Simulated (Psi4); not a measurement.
# M06-2X/def2-SVP run of SiHCl2OF (SMILES O[Si](F)(Cl)Cl)

Aim: the vertical ionisation energy of SiHCl2OF at M06-2X/def2-SVP, from 2 runs. 

Program for the calculation: Psi4 1.11.

### Step 1. The structure to begin with

SiHCl2OF: 6 atoms, total charge 0, spin state singlet. As SMILES, `O[Si](F)(Cl)Cl`. The coordinates come from a PBE0-D4/def2-TZVP relaxation. This is one conformer, not always the lowest.

Bond lengths: O1–Si2 1.612 Å, Si2–F3 1.579 Å, Si2–Cl4 2.026 Å, Si2–Cl5 2.011 Å, O1–H6 0.959 Å. Angles: O1–Si2–F3 111.1°, O1–Si2–Cl4 111.7°, O1–Si2–Cl5 107.8°, F3–Si2–Cl4 106.6°, F3–Si2–Cl5 108.3°, Cl4–Si2–Cl5 111.3°, Si2–O1–H6 118.9°.

### Step 2. A single-point energy at M06-2X/def2-SVP

calc.inp

```
memory 2200 mb

molecule system {
  0 1
  O
  Si 1 r2
  F 2 r3 1 a3
  Cl 2 r4 3 a4 1 d4
  Cl 2 r5 3 a5 1 d5
  H 1 r6 2 a6 3 d6

  r2 = 1.612238
  r3 = 1.578788
  a3 = 111.13577
  r4 = 2.026229
  a4 = 106.64996
  d4 = -121.91005
  r5 = 2.011415
  a5 = 108.32532
  d5 = 118.18838
  r6 = 0.959052
  a6 = 118.90033
  d6 = -75.4793
  symmetry c1
  no_reorient
  no_com
}

set {
  puream               true
  e_convergence        1e-09
  d_convergence        1e-08
  scf_type             pk
  dft_radial_points    99
  dft_spherical_points 590
}

result, w = energy("m06-2x/def2-SVP", return_wfn=True)
print_variables()
```

Run with:

```sh
$ psi4 calc.inp calc.out -n 1
```

calc.out:

```text
[...]
  Running in c1 symmetry.
[...]
  Nuclear repulsion =  382.547139182596425
[...]
  Multiplicity = 1
[...]
  Nalpha       = 33
  Nbeta        = 33
[...]
    Number of basis functions: 87
[...]
   @RKS iter   1: -1385.02813664643691   -1.47654e-01   6.84394e-03 ADIIS/DIIS
[...]
   @RKS iter  11: -1385.16009535195280   -4.32010e-12   9.34586e-09 DIIS
[...]
    Orbital Energies [Eh]
    ---------------------
    Doubly Occupied:
       1A   -102.651278     2A   -102.648853     3A    -67.152681
       4A    -25.264077     5A    -19.670267     6A     -9.823135
       7A     -9.820940     8A     -7.548476     9A     -7.546371
      10A     -7.544193    11A     -7.544041    12A     -7.541872
      13A     -7.541804    14A     -5.678622    15A     -3.992920
      16A     -3.992637    17A     -3.991710    18A     -1.333481
      19A     -1.151933    20A     -0.956227    21A     -0.933138
      22A     -0.682177    23A     -0.624532    24A     -0.569620
      25A     -0.568306    26A     -0.531061    27A     -0.494295
      28A     -0.463433    29A     -0.456603    30A     -0.429863
      31A     -0.413448    32A     -0.405671    33A     -0.397052
[...]
  @RKS Final Energy: -1385.16009535195280
   => Energetics <=
    Nuclear Repulsion Energy =            382.5471391825964247
    One-Electron Energy =               -2677.2673728620852671
    Two-Electron Energy =                 955.6100430770550247
    DFT Exchange-Correlation Energy =     -46.0499047495189799
    Empirical Dispersion Energy =           0.0000000000000000
    VV10 Nonlocal Energy =                  0.0000000000000000
    Total Energy =                      -1385.1600953519528048
[...]
 Multipole Moments:
 ------------------------------------------------------------------------------------
     Multipole            Electronic (a.u.)      Nuclear  (a.u.)        Total (a.u.)
 ------------------------------------------------------------------------------------
 L = 1.  Multiply by 2.5417464519 to convert [e a0] to [Debye]
 Dipole X            :         -0.2571869            0.7885578            0.5313709
 Dipole Y            :         -0.0363801            0.0020398           -0.0343403
 Dipole Z            :          2.7698903           -3.3239703           -0.5540800
 Magnitude           :                                                    0.7684653
[...]
```

Wall time 14 s (1 thread of Intel Xeon 6975P-C (Granite Rapids), shared host); peak memory 1.1 GiB.

### Step 3. The doublet cation: energy and forces at UM06-2X/def2-SVP

job.py

```python
import psi4

psi4.set_memory(2200000000)
psi4.set_num_threads(1)
psi4.set_output_file('output.dat', False)

geom = psi4.geometry("""
1 2
O     -0.507700     0.453700     1.122500
Si     0.219500     0.013400    -0.247400
F      1.583200    -0.726700     0.044400
Cl    -0.921300    -1.272900    -1.319600
Cl     0.618000     1.683900    -1.294500
H     -0.949600    -0.215500     1.648500
units angstrom
symmetry c1
""")

psi4.set_options({
    'basis': 'def2-SVP',
    'reference': 'uks',
    'puream': True,
    'e_convergence': 1e-09,
    'd_convergence': 1e-08,
    'scf_type': 'pk',
    'dft_radial_points': 99,
    'dft_spherical_points': 590,
    'maxiter': 100,
})

result, w = psi4.gradient("M06-2X", return_wfn=True)
psi4.oeprop(w, "QUADRUPOLE", "MAYER_INDICES", "DIPOLE")
print('gradient / Eh bohr^-1')
print(result.np.round(6))
print(f'energy = {w.energy():.10f} Eh')
```

Run with:

```sh
$ python job.py
```

output.dat, shortened:

```text
[...]
  Running in c1 symmetry.
[...]
  Nuclear repulsion =  382.547113407934091
[...]
  Multiplicity = 2
[...]
  Nalpha       = 33
  Nbeta        = 32
[...]
    Number of basis functions: 87
[...]
   @UKS iter   1: -1384.56702188648887    3.13461e-01   6.87997e-03 DIIS/ADIIS
[...]
   @UKS iter  29: -1384.71053042368248   -9.77707e-11   9.52389e-09 DIIS
[...]
   @S^2 Observed:                7.572150608E-01
[...]
  @UKS Final Energy: -1384.71053042368248
   => Energetics <=
    Nuclear Repulsion Energy =            382.5471134079340914
    One-Electron Energy =               -2660.8179263012061710
    Two-Electron Energy =                 939.4131109565286124
    DFT Exchange-Correlation Energy =     -45.8528284869386624
    Empirical Dispersion Energy =           0.0000000000000000
    VV10 Nonlocal Energy =                  0.0000000000000000
    Total Energy =                      -1384.7105304236822576
  UHF NO Occupations:
  HONO-2 :   31  A 1.9998718
  HONO-1 :   32  A 1.9968693
[...]
  -Total Gradient:
     Atom            X                  Y                   Z
    ------   -----------------  -----------------  -----------------
       1       -0.001861107160    -0.002630195044     0.021661412349
       2       -0.012589393711     0.007917526097    -0.053012842773
       3       -0.001667201365     0.000921065566     0.007018549041
       4        0.007718940384     0.000229996833     0.018800404229
       5        0.003146309483    -0.010214946393     0.018541517663
       6        0.005227610343     0.003678207528    -0.013215935151
[...]
 Multipole Moments:
 ------------------------------------------------------------------------------------
     Multipole            Electronic (a.u.)      Nuclear  (a.u.)        Total (a.u.)
 ------------------------------------------------------------------------------------
 L = 1.  Multiply by 2.5417464519 to convert [e a0] to [Debye]
[...]
```

Standard output:

```text
gradient / Eh bohr^-1
[[-0.001861 -0.00263   0.021661]
 [-0.012589  0.007918 -0.053013]
 [-0.001667  0.000921  0.007019]
 [ 0.007719  0.00023   0.0188  ]
 [ 0.003146 -0.010215  0.018542]
 [ 0.005228  0.003678 -0.013216]]
energy = -1384.7105304237 Eh
```

Wall time 48 s (1 thread of Intel Xeon 6975P-C (Granite Rapids), shared host); peak memory 1.1 GiB.

### Step 4. Outcome

At M06-2X/def2-SVP:

| quantity | value |
| --- | --- |
| singlet SiHCl2OF: total energy | -1385.16010 Eh |
| singlet SiHCl2OF: dipole moment | 1.95 D |
| singlet SiHCl2OF: HOMO energy | -10.80 eV |
| singlet SiHCl2OF: LUMO energy | 1.50 eV |
| singlet SiHCl2OF: HOMO–LUMO gap | 12.31 eV |
| doublet cation: total energy | -1384.71053 Eh |
| doublet cation: HOMO energy (highest over α and β) | -17.21 eV |
| doublet cation: LUMO energy (lowest over α and β) | -13.72 eV |
| doublet cation: ⟨S²⟩ | 0.757 |
| doublet cation: largest force on an atom | 2.831 eV/Å |
| vertical ionisation energy (to the doublet cation) | 12.233 eV |

The vertical ionisation energy comes to 12.23 eV (282 kcal/mol). The negative HOMO energy of the first species, 10.80 eV, lies 1.43 eV below that difference. 
